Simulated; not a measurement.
# In4SbAs3: properties of a relaxed candidate

Aim: for this structure of In4SbAs3, see whether it has a gap, which orbitals make up the states near it and how charge is shared, tighten the relaxation, test it by its phonons and repeat the electronic structure at other levels of theory.

Program: an electronic-structure code. Level of theory: DFT PBE, scalar-relativistic, plane waves, PAW, unless a step names another level. These are calculated values, not measurements.

## (1) The system as given

It takes space group P-43m (No. 215, cubic). The conventional cell has a = 6.302 Å, b = 6.302 Å, c = 6.302 Å, α = 90.00°, β = 90.00°, γ = 90.00°. Around In (site symmetry 3m) lie 3 As at 2.70 Å and 1 Sb at 2.82 Å. Around Sb (site symmetry -43m) lie 4 In at 2.82 Å. As (site symmetry -42m) is surrounded by 4 In at 2.70 Å.

Coordinates:

```xyz
8
Lattice="6.3023 0.0000 0.0000 0.0000 6.3023 0.0000 0.0000 0.0000 6.3023" Properties=species:S:1:pos:R:3 pbc="T T T"
In    1.5258    4.7765    1.5258
In    1.5258    1.5258    4.7765
In    4.7765    4.7765    4.7765
In    4.7765    1.5258    1.5258
Sb    3.1512    3.1512    3.1512
As    3.1512    0.0000    0.0000
As    0.0000    0.0000    3.1512
As    0.0000    3.1512    0.0000
```

It is the end of an earlier relaxation with the same method, from a generated guess; it needn't be the stable form of this composition. At a tolerance of 0.05 Å it has space group P-43m (No. 215); it has 31.29 Å³/atom, an uncorrected energy of -0.20 eV/atom over the elements.

## (2) Bands, states and charges

input.yaml

```yaml
crystal:
  lattice:
    - [6.3023444, 0.0, 0.0]
    - [0.0, 6.3023444, 0.0]
    - [0.0, 0.0, 6.3023444]
  atoms:
    - { symbol: In, position: [0.242105, 0.757895, 0.242105] }
    - { symbol: In, position: [0.242105, 0.242105, 0.757895] }
    - { symbol: In, position: [0.757895, 0.757895, 0.757895] }
    - { symbol: In, position: [0.757895, 0.242105, 0.242105] }
    - { symbol: Sb, position: [0.5, 0.5, 0.5] }
    - { symbol: As, position: [0.5, 0.0, 0.0] }
    - { symbol: As, position: [0.0, 0.0, 0.5] }
    - { symbol: As, position: [0.0, 0.5, 0.0] }
basis:
  ecutwfc: 420
kpoints:
  mp_grid: { grid: [6, 6, 6] }
  band_path:
    path:
      - [[0.0, 0.0, 0.0], [0.0, 0.5, 0.0], [0.5, 0.5, 0.0], [0.0, 0.0, 0.0], [0.5, 0.5, 0.5], [0.0, 0.5, 0.0]]
      - [[0.5, 0.5, 0.5], [0.5, 0.5, 0.0]]
    npoints: 14
hamiltonian:
  xc: pbe
scf:
  occupations: { method: gaussian, width: 0.1 }
  n_extra_bands: 20
output:
  forces: true
  stress: true
  eigenvalues: true
  populations: true
  dos: { projected: true, de: 0.02, nscf_kmesh: { grid: [8, 8, 8] } }
  bader: true
  write_density: true
  write_potential: true
  elf: true
  volumetric_format: npy
```

Command:

```bash
$ dft run input.yaml --threads 4 --pin off --max-ram 8192MiB --backend cpu --events-out ev --progress --plain --runs-dir out
```

What it wrote:

```text
Warning: RAYON_NUM_THREADS=4 ignored (pool sized by the plan → 4); use --threads N
scf.n_extra_bands = 20 over 56 filled bands (N_el = 112.0): the run solves 76 bands
Engine: dft, aarch64-unknown-linux-gnu
Pseudopotentials: kind: paw
Pseudopotential: In, paw, valence charge 13, recommended cutoff 420 eV (normal), In.paw
Pseudopotential: Sb, paw, valence charge 15, recommended cutoff 420 eV (normal), Sb.paw
Pseudopotential: As, paw, valence charge 15, recommended cutoff 420 eV (normal), As.paw
Functional definition: PBE
  parameter kappa = 0.804
  parameter beta = 0.06672455060314922
  exchange = pbe_x(kappa = kappa, mu = beta*pi^2/3)
  correlation = pbe_c(beta = beta)
Crystal: 8 atoms, lattice volume = 250.326 Å³
Basis set: ecut = 420 eV, 4945 PW (Γ), exchange–correlation on 90×90×90 points (8 copies of the dense FFT grid, shifted against one another)
Bands: 76, of which v1, the nominal top of the filled ones, is band 56 counted from 1 (55 counted from 0)
Symmetry: 24 space group operations
Space group: P-43m (ITA 215), of the structure as read, at distance tolerance 6.3e-5 Å
k-points: 20 of 216 (time reversal used)
Non-local potential: In, projectors of the file, l = 0: 2, l = 1: 2, l = 2: 2, l = 3: 2
Non-local potential: Sb, projectors of the file, l = 0: 2, l = 1: 2, l = 2: 2, l = 3: 2
Non-local potential: As, projectors of the file, l = 0: 2, l = 1: 2, l = 2: 3, l = 3: 1
PAW form: soft (Blöchl's): semilocal exchange-correlation on the pseudo side does not see the compensation charge
PAW one-centre angular grid: In, 590 points (default); XC on 64 Gauss nodes
PAW one-centre angular grid: Sb, 590 points (default); XC on 64 Gauss nodes
PAW one-centre angular grid: As, 590 points (default); XC on 64 Gauss nodes
Initial density: superposition of atomic densities (neutral atoms: chi_scale 0, normalization atom), corrected by the library's trained network
Initial wavefunctions: pseudopotential atomic-orbital guess
Functional: x = pbe(κ = 0.804, μ = 0.2195149727645171), c = pbe(β = 0.06672455060314922)
SCF iter   1: F=—  HF=-43445.871269 eV  |F-HF|=—  |Δ(HF+E_count)|=         —  Δρ=2.36e-3  dr2=3.16e-2  ethr=1.77e-3  ⟨swp⟩=6.2  Hψ=5962  notcnv=0  defer=86
preconditioner: auto → Resta (q_TF=auto, 2.386 Å⁻¹)  ε∞=2.8  [insulator: Δε(μ)=0.456 eV  Ē_g=14.981 eV  σ=0.100 eV  W_gap=0.75  n_scr=56 (ndim 8)  ℏωp=19.9 eV  f_vac=0.123  D(μ)=0.20/eV (n_scr^D=0)  ε∞_Penn≈2.8]
SCF iter   2: F=—  HF=-43445.858338 eV  |F-HF|=—  |Δ(HF+E_count)|=   1.29e-2  Δρ=1.09e-3  dr2=5.13e-3  ethr=2.82e-5  ⟨swp⟩=2.0  Hψ=2470  notcnv=0  defer=97
SCF iter   3: F=—  HF=-43445.857825 eV  |F-HF|=—  |Δ(HF+E_count)|=   5.13e-4  Δρ=3.65e-4  dr2=7.24e-4  ethr=4.58e-6  ⟨swp⟩=2.1  Hψ=1965  notcnv=0  defer=97
SCF iter   4: F=—  HF=-43445.858095 eV  |F-HF|=—  |Δ(HF+E_count)|=   2.70e-4  Δρ=1.67e-4  dr2=1.14e-4  ethr=6.47e-7  ⟨swp⟩=2.0  Hψ=1561  notcnv=0  defer=97
SCF iter   5: F=—  HF=-43445.858245 eV  |F-HF|=—  |Δ(HF+E_count)|=   1.50e-4  Δρ=4.20e-5  dr2=4.95e-6  ethr=1.02e-7  ⟨swp⟩=3.0  Hψ=1963  notcnv=0  defer=97
SCF iter   6: F=—  HF=-43445.858226 eV  |F-HF|=—  |Δ(HF+E_count)|=   1.95e-5  Δρ=1.29e-5  dr2=6.44e-7  ethr=4.42e-9  ⟨swp⟩=2.0  Hψ=1963  notcnv=0  defer=97
SCF iter   7: F=-43445.858226 eV  HF=-43445.858226 eV  |F-HF|=5.48e-8  |Δ(HF+E_count)|=   6.73e-7  Δρ=3.82e-6  dr2=3.63e-8  ethr=8.93e-11  ⟨swp⟩=17.1  Hψ=12852  notcnv=0
SCF 1 converged in 7 iterations: F = -43445.858226 eV  dr2 = 3.63e-8
NSCF: frozen V_eff on 86 k-points
NSCF: frozen V_eff on 35 k-points
SCF converged after 7 iterations
Free energy (F): -43445.858226 eV
Harris-Foulkes:  -43445.858226 eV  (|F-HF|=5.48e-8)
Internal energy: -43445.857199 eV  (E = F + TS)
E sigma→0 (E₀):  -43445.857713 eV
Entropy (-TS):   -0.001027 eV (-0.128 meV/atom)
Fermi energy:    6.912883 eV
--- Per-component energies (eV) ---
  E_band       = -1282.362182
  E_kinetic    = 1484.689381
  E_local      = -13429.501475  (includes V_loc(G=0)·N_el)
  E_nonlocal   = -180.296805
  E_hartree    = 6293.137879
  E_xc         = -1234.480372
  E_vxc        = -727.489129  (∫ρ·V_xc dr)
  E_paw        = -26702.977621  (= ΣΔE_a)
  E_vpaw       = -1016.052626  (= ΣTr[D̂ρ^β])
  E_aug_tail   = 0.000126  (compensation charges beyond the density's cutoff)
  E_ewald      = -9676.428312
  E_smearing   = -0.001027  (= −TS)
  E_closure    = -0.000000  (closes the sum)
  Σ components = -43445.858226   (vs F -43445.858226, Δ=0.00e0)
--- Forces (eV/Å), atoms counted from 1 ---
  atom   1  In    -0.00668222     0.00668222    -0.00668222
  atom   2  In    -0.00668222    -0.00668222     0.00668222
  atom   3  In     0.00668222     0.00668222     0.00668222
  atom   4  In     0.00668222    -0.00668222    -0.00668222
  atom   5  Sb    -0.00000000     0.00000000     0.00000000
  atom   6  As    -0.00000000     0.00000000    -0.00000000
  atom   7  As    -0.00000000     0.00000000    -0.00000000
  atom   8  As    -0.00000000     0.00000000     0.00000000
  max |Σ_I F_I| component: 3.01e-16 eV/Å
--- Stress (GPa, compression-positive) ---
       -0.026549      -0.000000       0.000000
       -0.000000      -0.026549      -0.000000
        0.000000      -0.000000      -0.026549
  P = ⅓ Tr σ = -0.0265 GPa (-0.265 kbar)
--- Band table (eV; the first three rows and the last of 20) ---
  k-point 0: bands = ["-28.1714", "-28.1714", "-28.1714", "-28.1710", "-28.1710", "-28.1710", "-28.1691", "-28.1690", "-28.1690", "-28.1599", "-28.1599", "-28.1599", "-28.1551", "-28.1551", "-28.1549", "-21.3678", "-21.3678", "-21.3678", "-21.3520", "-21.3520", "-7.6075", "-7.6075", "-7.5915", "-7.4854", "-7.4854", "-7.4854", "-7.4372", "-7.4372", "-7.4372", "-7.4232", "-7.4232", "-7.4232", "-7.4186", "-7.4186", "-7.4186", "-7.3961", "-7.3961", "-7.3811", "-7.3811", "-7.3811", "-4.4004", "-2.9546", "-2.9546", "-1.7825", "1.2754", "1.2754", "1.2754", "4.7100", "4.7100", "4.7100", "4.7909", "4.7909", "4.7909", "6.1825", "6.8645", "6.8645", "6.8645", "8.4244", "8.5040", "8.5040", "8.6825", "8.6825", "8.6825", "10.4809", "10.4809", "10.4809", "13.5917", "14.9731", "14.9731", "14.9731", "15.0982", "15.0982", "15.0982", "15.9901", "15.9901", "15.9901"]
  k-point 1: bands = ["-28.1714", "-28.1714", "-28.1714", "-28.1710", "-28.1710", "-28.1710", "-28.1691", "-28.1690", "-28.1690", "-28.1599", "-28.1599", "-28.1599", "-28.1551", "-28.1551", "-28.1549", "-21.3678", "-21.3678", "-21.3678", "-21.3520", "-21.3520", "-7.6043", "-7.6017", "-7.5866", "-7.4937", "-7.4821", "-7.4821", "-7.4425", "-7.4395", "-7.4395", "-7.4272", "-7.4261", "-7.4261", "-7.4172", "-7.4152", "-7.4152", "-7.3970", "-7.3952", "-7.3827", "-7.3827", "-7.3821", "-4.3250", "-3.0624", "-2.9480", "-1.8408", "1.3026", "1.3026", "1.5559", "4.5842", "4.5842", "4.5949", "4.6172", "4.8524", "4.8524", "5.3842", "6.6319", "6.6319", "7.6263", "8.5000", "8.8184", "8.8729", "8.9493", "9.0462", "9.0462", "10.1693", "10.8135", "10.8135", "14.0822", "14.2194", "14.2605", "14.3550", "14.3550", "14.8232", "14.8232", "14.8559", "15.3113", "15.8761"]
  k-point 2: bands = ["-28.1714", "-28.1713", "-28.1713", "-28.1711", "-28.1711", "-28.1710", "-28.1691", "-28.1690", "-28.1690", "-28.1599", "-28.1599", "-28.1599", "-28.1551", "-28.1551", "-28.1549", "-21.3678", "-21.3678", "-21.3678", "-21.3520", "-21.3520", "-7.5976", "-7.5880", "-7.5732", "-7.5149", "-7.4730", "-7.4730", "-7.4544", "-7.4466", "-7.4466", "-7.4356", "-7.4301", "-7.4301", "-7.4131", "-7.4091", "-7.4091", "-7.4002", "-7.3930", "-7.3869", "-7.3869", "-7.3845", "-4.1135", "-3.3511", "-2.9348", "-1.9172", "1.3608", "1.3608", "2.2544", "4.1512", "4.3096", "4.3096", "4.3944", "4.5188", "5.1120", "5.1120", "6.1340", "6.1340", "8.4498", "8.7795", "9.1423", "9.6010", "9.8266", "9.9011", "9.9011", "10.0184", "11.6133", "11.6133", "12.7254", "12.7749", "13.2731", "13.2731", "13.6714", "13.8149", "13.8149", "14.0376", "15.3579", "15.8739"]
  k-point 19: bands = ["-28.1713", "-28.1713", "-28.1713", "-28.1711", "-28.1711", "-28.1711", "-28.1690", "-28.1690", "-28.1690", "-28.1600", "-28.1598", "-28.1598", "-28.1550", "-28.1550", "-28.1550", "-21.3678", "-21.3678", "-21.3678", "-21.3519", "-21.3519", "-7.5669", "-7.5669", "-7.5669", "-7.5379", "-7.4705", "-7.4705", "-7.4705", "-7.4651", "-7.4651", "-7.4531", "-7.4531", "-7.4531", "-7.3943", "-7.3943", "-7.3943", "-7.3908", "-7.3908", "-7.3908", "-7.3861", "-7.3861", "-3.3848", "-3.3848", "-3.3848", "-2.1400", "1.3201", "1.4948", "1.4948", "1.4948", "5.6793", "5.6793", "5.8557", "5.8557", "5.8557", "6.2191", "6.2191", "6.2191", "7.3534", "7.3534", "7.3534", "8.0923", "11.1705", "11.1705", "11.1705", "11.2152", "11.2152", "11.2152", "11.4116", "11.4116", "12.8786", "13.6107", "13.6107", "13.6107", "14.9663", "15.3072", "15.3072", "15.3072"]
--- Löwdin populations: 8 sites ---
  site symbol       q [e]
     0     In     12.7968
     1     In     12.7968
     2     In     12.7968
     3     In     12.7968
     4     Sb     14.9531
     5     As     15.2381
     6     As     15.2381
     7     As     15.2381
  spilling = 0.001298 (of n_electrons = 112.000000)
--- Bader charges: 8 sites ---
  site symbol  charge [e]  shift [e]
     0     In      0.6626     0.0010
     1     In      0.6626     0.0010
     2     In      0.6626     0.0010
     3     In      0.6626     0.0010
     4     Sb     -0.4761     0.0004
     5     As     -0.7248     0.0012
     6     As     -0.7248     0.0012
     7     As     -0.7248     0.0012
  estimated error of the sums over rays = 4.3e-4 e
```

Run time: 2.1 min. Hardware: 4 threads of Arm Neoverse N1, shared host; peak memory 1.4 GiB.

Per atom:

| atom | Löwdin electrons | Bader charge (e) | Bader volume (Å³) |
| --- | --- | --- | --- |
| In1 | 12.80 | +0.66 | 26.5 |
| In2 | 12.80 | +0.66 | 26.5 |
| In3 | 12.80 | +0.66 | 26.5 |
| In4 | 12.80 | +0.66 | 26.5 |
| Sb5 | 14.95 | -0.48 | 40.8 |
| As6 | 15.24 | -0.72 | 34.5 |
| As7 | 15.24 | -0.72 | 34.5 |
| As8 | 15.24 | -0.72 | 34.5 |

bands.tsv at the labelled points (eV, zero at the Fermi level; the bands nearest the Fermi level):

```
point  band 53  band 54  band 55  band 56  band 57  band 58  band 59  band 60
    Γ    -2.12    -0.73    -0.05    -0.05    -0.05     1.51     1.59     1.59
    X    -1.51    -1.51    -1.17    -1.17     1.92     2.05     2.26     2.62
    M    -1.28    -1.09    -0.84    -0.84     2.00     2.00     2.23     2.49
    Γ    -2.12    -0.73    -0.05    -0.05    -0.05     1.51     1.59     1.59
    R    -1.06    -0.69    -0.69    -0.69     0.44     0.44     0.44     1.18
    X    -1.51    -1.51    -1.17    -1.17     1.92     2.05     2.26     2.62
    R    -1.06    -0.69    -0.69    -0.69     0.44     0.44     0.44     1.18
    M    -1.28    -1.09    -0.84    -0.84     2.00     2.00     2.23     2.49
```

States per cell in windows of 1 eV, from dos.tsv and pdos.tsv (zero at the Fermi level):

```
from  to  total  In 5s  In 5p  Sb 5p  As 4p
  -8  -7   0.00   0.00   0.00   0.00   0.00
  -7  -6   0.00   0.00   0.00   0.00   0.00
  -6  -5   4.79   2.28   0.26   0.48   1.57
  -5  -4   2.03   0.80   0.14   0.21   0.66
  -4  -3   0.98   0.28   0.12   0.05   0.39
  -3  -2   6.58   0.25   2.17   0.81   3.18
  -2  -1   6.74   0.14   1.82   0.98   3.66
  -1   0   2.88   0.02   0.60   0.88   1.33
   0   1   0.37   0.10   0.09   0.02   0.09
   1   2   3.38   0.85   1.01   0.17   0.80
   2   3   5.38   1.18   1.64   0.47   1.17
   3   4   4.84   0.45   2.48   0.29   0.88
   4   5   6.95   0.23   3.89   0.39   1.14
   5   6   5.25   0.15   2.49   0.33   0.80
```

A further 88 or so states lie below the table's range.

Density in a lattice plane of the grid's cell (edges 6.30 and 6.30 Å, at 0.500 of the third edge), which holds Sb and As.

Values in e/Å³, 12 rows by 12 columns:
```
 6.02  1.51  0.31  0.09  0.04  0.02  0.01  0.02  0.04  0.09  0.31  1.51
 0.41  0.31  0.16  0.08  0.05  0.04  0.04  0.04  0.05  0.08  0.16  0.31
 0.10  0.09  0.08  0.08  0.09  0.11  0.12  0.11  0.09  0.08  0.08  0.09
 0.03  0.04  0.05  0.09  0.19  0.35  0.48  0.35  0.19  0.09  0.05  0.04
 0.01  0.02  0.04  0.11  0.35  1.64  5.32  1.64  0.35  0.11  0.04  0.02
 0.01  0.01  0.04  0.12  0.48  5.32 23.16  5.32  0.48  0.12  0.04  0.01
 0.01  0.02  0.04  0.11  0.35  1.64  5.32  1.64  0.35  0.11  0.04  0.02
 0.03  0.04  0.05  0.09  0.19  0.35  0.48  0.35  0.19  0.09  0.05  0.04
 0.10  0.09  0.08  0.08  0.09  0.11  0.12  0.11  0.09  0.08  0.08  0.09
 0.41  0.31  0.16  0.08  0.05  0.04  0.04  0.04  0.05  0.08  0.16  0.31
 6.02  1.51  0.31  0.09  0.04  0.02  0.01  0.02  0.04  0.09  0.31  1.51
33.88  6.02  0.41  0.10  0.03  0.01  0.01  0.01  0.03  0.10  0.41  6.02
```
Columns run along the first of these edges and rows up along the second, over one cell in 12 and 12 even steps from the bottom left corner. Atoms in the plane (fractional): Sb at (0.50, 0.50), As at (0.00, 0.00).

ELF in the same plane.

Values, 12 rows by 12 columns:
```
0.41 0.61 0.67 0.37 0.10 0.03 0.02 0.03 0.10 0.37 0.67 0.61
0.66 0.67 0.53 0.23 0.14 0.14 0.14 0.14 0.14 0.23 0.53 0.67
0.44 0.37 0.23 0.20 0.32 0.48 0.51 0.48 0.32 0.20 0.23 0.37
0.09 0.10 0.14 0.32 0.58 0.49 0.41 0.49 0.58 0.32 0.14 0.10
0.02 0.03 0.14 0.48 0.49 0.26 0.08 0.26 0.49 0.48 0.14 0.03
0.01 0.02 0.14 0.51 0.41 0.08 0.00 0.08 0.41 0.51 0.14 0.02
0.02 0.03 0.14 0.48 0.49 0.26 0.08 0.26 0.49 0.48 0.14 0.03
0.09 0.10 0.14 0.32 0.58 0.49 0.41 0.49 0.58 0.32 0.14 0.10
0.44 0.37 0.23 0.20 0.32 0.48 0.51 0.48 0.32 0.20 0.23 0.37
0.66 0.67 0.53 0.23 0.14 0.14 0.14 0.14 0.14 0.23 0.53 0.67
0.41 0.61 0.67 0.37 0.10 0.03 0.02 0.03 0.10 0.37 0.67 0.61
0.33 0.41 0.66 0.44 0.09 0.02 0.01 0.02 0.09 0.44 0.66 0.41
```
Columns run along the first of these edges and rows up along the second, over one cell in 12 and 12 even steps from the bottom left corner. Atoms in the plane (fractional): Sb at (0.50, 0.50), As at (0.00, 0.00).

Both are smooth fields of the valence electrons: close to the nuclei they are not physical.

The highest ELF values outside the cores: 0.75 on the As–In line, 1.0 Å from As; 0.66 on the Sb–In line, 1.3 Å from Sb.

(Continued in part 2 of 4.)
